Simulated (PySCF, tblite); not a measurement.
# C3H7FGeSe: geometry, infrared bands and NMR shifts

What infrared bands and NMR shifts should C3H7FGeSe (`C[C@@H]1[GeH2][C@@H](F)[Se]1`) show?

The runs use tblite 0.8.0 and PySCF 2.14.0, with density-fitted response routines of our own; the level of theory stands in each step. All values are computed, except where a source is named. Atoms are numbered from 0 throughout.

### Step 1. Starting geometry

13 atoms, charge 0, multiplicity 1; geometry from: force field or distance geometry start.

Bonds of the start (Å): C0–C1 1.49, C1–Ge2 1.93, Ge2–C3 1.94, C3–F4 1.38, C3–Se5 1.96, Se5–C1 1.96, C0–H6 1.13, C0–H7 1.09, C0–H8 1.12, C1–H9 1.12, Ge2–H10 1.54, Ge2–H11 1.54, C3–H12 1.10.

### Step 2. Geometry optimisation with GFN2-xTB

Job settings and geometry (Å):

```
{"job": {"kind": "relax", "xc": "GFN2-xTB", "basis": "xTB"}, "charge": 0, "multiplicity": 1}
C     -1.662100    -0.513400    -0.226400
C     -0.760400     0.382900     0.555700
Ge     0.808900     1.060500    -0.342500
C      1.663100    -0.637000     0.037600
F      2.980700    -0.469500     0.422700
Se     0.469400    -0.747400     1.584200
H     -2.586900     0.017000    -0.593200
H     -1.174800    -1.016200    -1.068100
H     -2.050000    -1.315400     0.458000
H     -1.299300     1.127900     1.198300
H      1.492200     2.162600     0.496300
H      0.647400     1.372400    -1.840300
H      1.467300    -1.424000    -0.700100
```

Launch:

```
$ OMP_NUM_THREADS=1 python probes_run.py task.json out
```

One launch serves the whole session: the jobs run in the order shown.

What it wrote:

```text
step      E/eV     max force
  0    -537.67069    2.230
  1    -537.85144    1.164
  2    -537.93741    0.614
  3    -537.97784    0.444
  4    -538.00504    0.463
  5    -538.02097    0.295
  6    -538.03387    0.261
  7    -538.04466    0.246
  8    -538.05546    0.261
  9    -538.06524    0.283
 10    -538.07301    0.226
 11    -538.07778    0.173
 12    -538.08096    0.152
 13    -538.08343    0.114
 14    -538.08544    0.142
 15    -538.08736    0.145
 16    -538.08918    0.108
 17    -538.09085    0.111
 18    -538.09269    0.122
 19    -538.09511    0.160
 20    -538.09811    0.184
 21    -538.10136    0.153
 22    -538.10498    0.194
 23    -538.10923    0.215
 24    -538.11400    0.179
 25    -538.11886    0.172
 26    -538.12264    0.141
 27    -538.12492    0.120
 28    -538.12667    0.122
 29    -538.12854    0.123
 30    -538.13006    0.079
 31    -538.13099    0.063
 32    -538.13159    0.074
 33    -538.13219    0.087
 34    -538.13291    0.072
 35    -538.13370    0.082
 36    -538.13448    0.082
 37    -538.13533    0.091
 38    -538.13632    0.088
 39    -538.13709    0.069
 40    -538.13776    0.061
 41    -538.13831    0.055
 42    -538.13876    0.053
 43    -538.13911    0.056
 44    -538.13944    0.061
 45    -538.13987    0.067
 46    -538.14050    0.091
 47    -538.14132    0.088
 48    -538.14214    0.077
 49    -538.14279    0.063
 50    -538.14334    0.070
 51    -538.14389    0.089
 52    -538.14443    0.078
 53    -538.14487    0.053
 54    -538.14522    0.043
 55    -538.14544    0.038
 56    -538.14561    0.035
 57    -538.14578    0.043
 58    -538.14600    0.054
 59    -538.14626    0.047
 60    -538.14649    0.035
 61    -538.14665    0.035
 62    -538.14676    0.035
 63    -538.14691    0.045
 64    -538.14712    0.050
 65    -538.14733    0.048
 66    -538.14751    0.031
 67    -538.14766    0.034
 68    -538.14788    0.045
 69    -538.14822    0.062
 70    -538.14868    0.066
 71    -538.14905    0.043
 72    -538.14927    0.038
 73    -538.14951    0.051
 74    -538.14976    0.088
 75    -538.15024    0.090
 76    -538.15087    0.061
 77    -538.15149    0.035
 78    -538.15173    0.052
 79    -538.15195    0.060
 80    -538.15228    0.057
 81    -538.15269    0.044
 82    -538.15309    0.065
 83    -538.15371    0.077
 84    -538.15422    0.089
 85    -538.15525    0.074
 86    -538.15681    0.101
 87    -538.15758    0.107
 88    -538.15799    0.117
 89    -538.15954    0.109
 90    -538.16041    0.081
 91    -538.16134    0.088
 92    -538.16198    0.052
 93    -538.16236    0.084
 94    -538.16262    0.034
 95    -538.16271    0.029
 96    -538.16279    0.019
 97    -538.16288    0.022
 98    -538.16298    0.020
 99    -538.16307    0.027
100    -538.16321    0.034
101    -538.16346    0.040
102    -538.16382    0.043
103    -538.16424    0.049
104    -538.16458    0.037
105    -538.16473    0.057
106    -538.16482    0.016
107    -538.16487    0.011
108    -538.16489    0.007
```

The steps of the relaxation: (not every step is listed)

```
step  energy from step 0 (eV)  largest force (eV/Å)
   0                   0.0000                2.2301
   1                  -0.1807                1.1637
   2                  -0.2667                0.6144
   3                  -0.3071                0.4436
   4                  -0.3343                0.4630
   5                  -0.3503                0.2954
   6                  -0.3632                0.2606
   7                  -0.3740                0.2462
   8                  -0.3848                0.2612
  17                  -0.4202                0.1114
  26                  -0.4520                0.1405
  35                  -0.4630                0.0819
  44                  -0.4688                0.0606
  53                  -0.4742                0.0529
  62                  -0.4761                0.0350
  71                  -0.4784                0.0427
  80                  -0.4816                0.0568
  89                  -0.4888                0.1092
  98                  -0.4923                0.0198
 103                  -0.4935                0.0491
 104                  -0.4939                0.0369
 105                  -0.4940                0.0567
 106                  -0.4941                0.0164
 107                  -0.4942                0.0108
 108                  -0.4942                0.0073
```

Distances of close pairs at the start and the end, largest changes first:

```
   bond  before (Å)  after (Å)  change (Å)
Ge2–Se5       2.664      2.895      +0.231
 C1–Ge2       1.931      2.004      +0.073
 Ge2–C3       1.938      2.001      +0.063
 C1–Se5       1.962      2.017      +0.055
  C0–H6       1.127      1.090      -0.037
Ge2–H10       1.544      1.510      -0.035
  C0–H8       1.123      1.090      -0.034
Ge2–H11       1.538      1.507      -0.031
```

The end geometry stands in the next job.

### Step 3. Harmonic vibrations with GFN2-xTB

Job settings and geometry (Å):

```
{"job": {"kind": "ir", "xc": "GFN2-xTB", "basis": "xTB"}, "charge": 0, "multiplicity": 1}
C     -1.983577    -0.275998    -0.142415
C     -0.666176     0.045020     0.530276
Ge     0.780987     0.904344    -0.557641
C      1.984723    -0.512506     0.183330
F      2.756976    -0.006886     1.200227
Se     0.471313    -1.579664     0.896978
H     -2.532131     0.646066    -0.335859
H     -1.817508    -0.786715    -1.090056
H     -2.595927    -0.917444     0.491116
H     -0.836491     0.540327     1.488804
H      1.233577     2.299146    -0.198647
H      0.560851     0.768251    -2.042509
H      2.638993    -1.123454    -0.441330
```

What it wrote:

```text
mode    cm-1     km/mol
  1      33.8      0.63
  2     174.3      1.62
  3     193.2      1.21
  4     207.3      0.84
  5     226.3      8.46
  6     250.2      1.69
  7     283.7      2.74
  8     417.0     32.65
  9     498.8     25.13
 10     521.8     18.93
 11     552.7     26.62
 12     572.9     93.97
 13     580.1     25.58
 14     628.3     10.81
 15     768.2    215.94
 16     964.7    102.87
 17     981.7      9.45
 18    1009.1     28.58
 19    1012.8      1.30
 20    1069.8     15.43
 21    1100.2     10.94
 22    1232.1     14.43
 23    1245.3     15.63
 24    1403.6      6.71
 25    1475.4      4.68
 26    1486.5      4.86
 27    1892.4    310.83
 28    1988.5    451.07
 29    2925.2     17.42
 30    2932.6     24.47
 31    2997.8     25.16
 32    3006.2     22.15
 33    3013.2     12.24
```

Which atoms move in the most intense modes:

```
cm⁻¹  km/mol                                atoms
 417    32.6         H10 31 %, H11 26 %, Ge2 12 %
 553    26.6                    C3 41 %, H11 36 %
 573    94.0          H10 34 %, C1 29 %, Ge2 13 %
 768   215.9                   H11 50 %, H10 46 %
 965   102.9           C3 38 %, H12 38 %, F4 24 %
1009    28.6  H12 34 %, C3 30 %, F4 13 %, H9 10 %
1892   310.8                   H10 63 %, H11 36 %
1988   451.1                   H11 62 %, H10 36 %
```

### Step 4. NMR shieldings: PBE0/pcSseg-1

The job, as its differences from that of step 3:

```diff
@@ -1,2 +1,2 @@
-{"job": {"kind": "ir", "xc": "GFN2-xTB", "basis": "xTB"}, "charge": 0, "multiplicity": 1}
+{"job": {"kind": "nmr", "xc": "PBE0", "basis": "pcSseg-1"}, "charge": 0, "multiplicity": 1}
 C     -1.983577    -0.275998    -0.142415
```

With the program's defaults for keys left out, this is: GIAO PBE0/pcSseg-1 NMR shielding, non-relativistic, gas phase.

What it wrote:

```text
coarse grid: 52896 points
cycle   1  E = -4695.5234693203  dE = -1.141e+00  |g| = 1.157e+00  |ddm| = 3.525e+00
cycle   2  E = -4695.4628325262  dE =  6.064e-02  |g| = 1.165e+00  |ddm| = 1.098e+00
cycle   3  E = -4695.6064520663  dE = -1.436e-01  |g| = 2.404e-01  |ddm| = 7.912e-01
cycle   4  E = -4695.6152705146  dE = -8.818e-03  |g| = 7.837e-02  |ddm| = 1.938e-01
cycle   5  E = -4695.6162720871  dE = -1.002e-03  |g| = 1.648e-02  |ddm| = 6.336e-02
cycle   6  E = -4695.6163170371  dE = -4.495e-05  |g| = 4.254e-03  |ddm| = 1.625e-02
cycle   7  E = -4695.6163207330  dE = -3.696e-06  |g| = 1.607e-03  |ddm| = 5.153e-03
final grid: 108944 points
cycle   8  E = -4695.6163553043  dE =  7.654e-07  |g| = 2.415e-03  |ddm| = 3.734e-03
cycle   9  E = -4695.6163529635  dE =  2.341e-06  |g| = 3.878e-03  |ddm| = 5.634e-03
cycle  10  E = -4695.6163566146  dE = -3.651e-06  |g| = 2.546e-04  |ddm| = 3.639e-03
cycle  11  E = -4695.6163566249  dE = -1.031e-08  |g| = 4.008e-05  |ddm| = 1.950e-04
cycle  12  E = -4695.6163566251  dE = -2.838e-10  |g| = 5.529e-06  |ddm| = 3.213e-05
converged SCF energy = -4695.6163566251

GIAO shielding tensors (ppm)
atom      isotropic    diamagn.    paramagn.     s11        s22        s33       span
  0 C      161.765     244.721     -82.956    147.075    154.532    183.688     36.613
  1 C      146.762     247.674    -100.912    106.609    151.057    182.619     76.010
  2 Ge    1373.617    2753.887   -1380.270   1211.985   1370.237   1538.628    326.643
  3 C       81.466     248.962    -167.496     29.684     76.435    138.279    108.594
  4 F      374.665     473.031     -98.366    333.407    343.573    447.014    113.608
  5 Se    1139.960    2998.979   -1859.019    627.431    926.683   1865.765   1238.335
  6 H       30.114      28.258       1.856     25.298     27.099     37.944     12.646
  7 H       29.799      29.008       0.791     25.921     29.039     34.436      8.514
  8 H       29.999      28.192       1.807     25.111     27.459     37.428     12.317
  9 H       27.155      30.466      -3.311     22.762     26.948     31.755      8.993
 10 H       26.168      27.998      -1.830     20.305     20.733     37.468     17.162
 11 H       26.493      28.339      -1.846     21.318     22.006     36.157     14.839
 12 H       25.098      29.746      -4.647     19.858     27.275     28.161      8.303
```

Wall time 34 s (1 thread of Arm Neoverse V1, shared host); peak memory 0.77 GiB.

The references, computed at this level on geometries of the same kind, shield at (ppm): 1H TMS 31.72, 13C TMS 186.9, 19F CFCl3 170.9, 77Se Me2Se 1758, 73Ge GeMe4 1331. Their shielding less the atom's gives the shift. The references are single molecules in the gas phase, so shifts against H2O, NH3, PH3, H3PO4 or CFCl3 are not on the usual liquid scales and can be off by tens of ppm. Atoms listed in one row are averaged.

```
     atoms                                                  environment  σ (ppm)  δ (ppm)
        C3                             sp3 CH bonded to F and Ge and Se     81.5    105.5
        C1                                   sp3 CH bonded to Ge and Se    146.8     40.2
        C0                                                methyl carbon    161.8     25.2
       H12              hydrogen on an sp3 CH bonded to F and Ge and Se    25.10     6.62
       H10  hydrogen on a germanium bonded to 2 C, in a 4-membered ring    26.17     5.55
       H11  hydrogen on a germanium bonded to 2 C, in a 4-membered ring    26.49     5.22
        H9                    hydrogen on an sp3 CH bonded to Ge and Se    27.15     4.56
H6, H7, H8                                  hydrogen on a methyl carbon    29.97     1.75
       Ge2           germanium bonded to 2 C, 2 H, in a 4-membered ring     1374      -43
        F4                                    fluorine on an sp3 carbon    374.7   -203.7
       Se5                 selenium bonded to 2 C, in a 4-membered ring     1140      618
```

The run also stored atomic charges by several schemes (e):

```
atoms  Mulliken    IAO  Hirshfeld  ESP fit
   C0     -0.17  -0.41      -0.13    -0.43
   C1     -0.59  -0.42      -0.11     0.07
  Ge2      0.53   0.62       0.33     0.13
   C3     -0.09  -0.17      -0.05    -0.06
   F4     -0.31  -0.31      -0.13    -0.18
  Se5     -0.05   0.10       0.02    -0.15
```

Mayer bond orders: C0–C1 0.99, C1–Ge2 0.86, Ge2–C3 0.81, C3–F4 0.84, C3–Se5 1.01, Se5–C1 0.98.

Ring of atoms C1, Ge2, C3, Se5: NICS(0) -2.5, NICS(1) -0.4, NICS(1)zz 8.9 ppm (means of both faces; NICS(1) differs between them: -1.7 and 0.8).

### Step 5. Results

```
                                                              quantity                             value
                             strongest single infrared mode (GFN2-xTB)             1988 cm⁻¹, 451 km/mol
                                          zero-point energy (GFN2-xTB)                     53.8 kcal/mol
                                13C shifts against TMS (PBE0/pcSseg-1)             105.5, 40.2, 25.2 ppm
1H shifts against TMS (PBE0/pcSseg-1, means over atoms taken as alike)  6.62, 5.55, 5.22, 4.56, 1.75 ppm
                             73Ge shifts against GeMe4 (PBE0/pcSseg-1)                           -43 ppm
                              19F shifts against CFCl3 (PBE0/pcSseg-1)                        -203.7 ppm
                             77Se shifts against Me2Se (PBE0/pcSseg-1)                           618 ppm
```

What this shows: The optimisation took 108 steps and gained 0.494 eV; among the close pairs (by a distance rule), Ge2–Se5 changed most, from 2.664 to 2.895 Å. All 33 modes are real, so the xTB geometry is a minimum. The strongest single mode, at 1988 cm⁻¹, moves mainly H11 and H10. Unscaled tight-binding wavenumbers are off by several per cent, some by more. Its intensities can rank the bands wrongly. The most deshielded carbon is C3 (sp3 CH bonded to F and Ge and Se), at 105.5 ppm: deshielded by the electronegative neighbour. The most deshielded hydrogen is H12 (hydrogen on an sp3 CH bonded to F and Ge and Se), at 6.62 ppm: its carbon carries F, an electronegative neighbour. At PBE0/pcSseg-1: Shielding is most anisotropic at Se5 (span 1238 ppm, paramagnetic term -1859 ppm). Spin-orbit coupling is left out, which matters for shieldings and couplings at and beside the heavy atoms.
